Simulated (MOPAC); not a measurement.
# BSiNH5SF (SMILES NB(F)S[SiH3]): an attempt with MOPAC

Aim: a structure relaxation of BSiNH5SF.

The results are computed with MOPAC 23.2.5.

3 further runs of the same task are left out: 2 that didn't finish, 1 set aside as unsound or not needed.

### Step 1. The structure to begin with

BSiNH5SF: 10 atoms, total charge 0, spin state singlet. As SMILES, `NB(F)S[SiH3]`. All atoms were displaced at random from a relaxed shape. The run starts from this shape.

Bond lengths: N1–B2 1.527 Å, B2–F3 1.311 Å, B2–S4 1.786 Å, S4–Si5 2.181 Å, N1–H6 0.899 Å, N1–H7 1.120 Å, Si5–H8 1.331 Å, Si5–H9 1.490 Å, Si5–H10 1.482 Å. Some angles: N1–B2–F3 104.1°, N1–B2–S4 125.2°, F3–B2–S4 127.1°, B2–S4–Si5 100.8°, B2–N1–H6 128.7°, B2–N1–H7 117.6°, S4–Si5–H8 103.4°, S4–Si5–H9 109.4°, S4–Si5–H10 104.1°, H6–N1–H7 113.2°.

### Step 2. The input as written

The input, input.mop:

```
MNDO ITRY=80 EPS=3 PECI DISP MECI CYCLES=4 NSPA=42 C.I.=(10,4) AUX(PRECISION=9) THREADS=1
BFH5NSSi charge 0

N     -1.284796 +1     1.630680 +1     1.132898 +1
B     -0.502204 +1     0.453183 +1     0.557308 +1
F      0.478110 +1     0.273674 +1     1.408673 +1
S     -0.566714 +1    -0.093788 +1    -1.142061 +1
Si     1.050639 +1    -1.557367 +1    -1.161253 +1
H     -1.214523 +1     2.008414 +1     1.945664 +1
H     -2.155094 +1     2.014460 +1     0.541489 +1
H      1.064679 +1    -1.986566 +1    -2.420631 +1
H      0.921635 +1    -2.453238 +1     0.022057 +1
H      2.274837 +1    -0.746546 +1    -0.960572 +1
```

Started as:

```sh
$ mopac input.mop
```

input.out:

```text
MOPAC v23.2.5
MNDO CALCULATION RESULTS

 *  MNDO       - The MNDO Hamiltonian to be used
 *  C.I.=(N,M) - 4 DOUBLY FILLED LEVELS USED IN A C.I. INVOLVING 10 M.O.'S
 *  EPS=3      - USE COSMO IMPLICIT SOLVATION MODEL
 *  NSPA=   42
 *  PECI       - SINGLE AND PAIRED ELECTRON EXCITATIONS ONLY
 *  THREADS=1  - MULTI-THREADING NOT USED
 *  CYCLES=    - DO A MAXIMUM OF 4 STEPS
 *  ITRY=      - DO A MAXIMUM OF    80 ITERATIONS FOR SCF
 *  AUX        - OUTPUT AUXILIARY INFORMATION
 *  DISP       - PRINT DISPERSION AND HYDROGEN BOND ENERGIES
 *  MECI       - M.E.C.I. WORKING TO BE PRINTED
MNDO ITRY=80 EPS=3 PECI DISP MECI CYCLES=4 NSPA=42 C.I.=(10,4) AUX(PRECISION=9) THREADS=1
 BFH5NSSi charge 0

   ATOM   CHEMICAL          X               Y               Z
  NUMBER   SYMBOL      (ANGSTROMS)     (ANGSTROMS)     (ANGSTROMS)

     1       N         -1.28479600  *   1.63068000  *   1.13289800  *
     2       B         -0.50220400  *   0.45318300  *   0.55730800  *
     3       F          0.47811000  *   0.27367400  *   1.40867300  *
     4       S         -0.56671400  *  -0.09378800  *  -1.14206100  *
     5      Si          1.05063900  *  -1.55736700  *  -1.16125300  *
     6       H         -1.21452300  *   2.00841400  *   1.94566400  *
     7       H         -2.15509400  *   2.01446000  *   0.54148900  *
     8       H          1.06467900  *  -1.98656600  *  -2.42063100  *
     9       H          0.92163500  *  -2.45323800  *   0.02205700  *
    10       H          2.27483700  *  -0.74654600  *  -0.96057200  *

          CARTESIAN COORDINATES

    NO.       ATOM           X           Y           Z

     1         N         -1.2848      1.6307      1.1329
     2         B         -0.5022      0.4532      0.5573
     3         F          0.4781      0.2737      1.4087
     4         S         -0.5667     -0.0938     -1.1421
     5        Si          1.0506     -1.5574     -1.1613
     6         H         -1.2145      2.0084      1.9457
     7         H         -2.1551      2.0145      0.5415
     8         H          1.0647     -1.9866     -2.4206
     9         H          0.9216     -2.4532      0.0221
    10         H          2.2748     -0.7465     -0.9606

           Empirical Formula: H5 N B F S Si  =    10 atoms

      MOLECULAR POINT GROUP   :   C1

      RHF CALCULATION, NO. OF DOUBLY OCCUPIED LEVELS = 15

          Geometry optimization using EF

          DIAGONAL MATRIX USED AS START HESSIAN

 CYCLE:     1 TIME:   0.070 TIME LEFT:  2.00D  GRAD.:   335.999 HEAT: -95.84772
 CYCLE:     2 TIME:   0.055 TIME LEFT:  2.00D  GRAD.:   166.932 HEAT: -118.2118
 CYCLE:     3 TIME:   0.055 TIME LEFT:  2.00D  GRAD.:    98.884 HEAT: -129.2008
 CYCLE:     4 TIME:   0.105 TIME LEFT:  2.00D  GRAD.:    93.378 HEAT: -131.2767

          EXCESS NUMBER OF OPTIMIZATION CYCLES

          CURRENT VALUE OF GRADIENT NORM =   53.908987

          CURRENT VALUE OF GEOMETRY

 MNDO ITRY=80 EPS=3 PECI DISP MECI CYCLES=4 NSPA=42 C.I.=(10,4) AUX(PRECISION=9) THREADS=1
 BFH5NSSi charge 0

  N    -1.32060516 +1   1.60671098 +1   1.04424396 +1
  B    -0.49079441 +1   0.59241797 +1   0.53369029 +1
  F     0.47924919 +1   0.19181306 +1   1.38646575 +1
  S    -0.54608575 +1  -0.12984067 +1  -1.02893611 +1
 Si     1.05062226 +1  -1.49919693 +1  -1.15453012 +1
  H    -1.19555728 +1   1.99903677 +1   1.94370324 +1
  H    -2.10405991 +1   1.97548955 +1   0.53037169 +1
  H     1.04153154 +1  -2.01800354 +1  -2.40248541 +1
  H     0.90575958 +1  -2.42198037 +1  -0.13570668 +1
  H     2.21878640 +1  -0.81297684 +1  -0.97712857 +1

 *                                                                            *
 *     Error and normal termination messages reported in this calculation     *
 *                                                                            *
 * EXCESS NUMBER OF OPTIMIZATION CYCLES                                       *
 * JOB ENDED NORMALLY                                                         *
 *                                                                            *

 TOTAL JOB TIME:             0.40 SECONDS

 == MOPAC DONE ==
```

Run time: 0.42 s. Hardware: 1 thread of Arm Neoverse N1, shared host.

### Step 3. Reading the log

No converged result was reached.


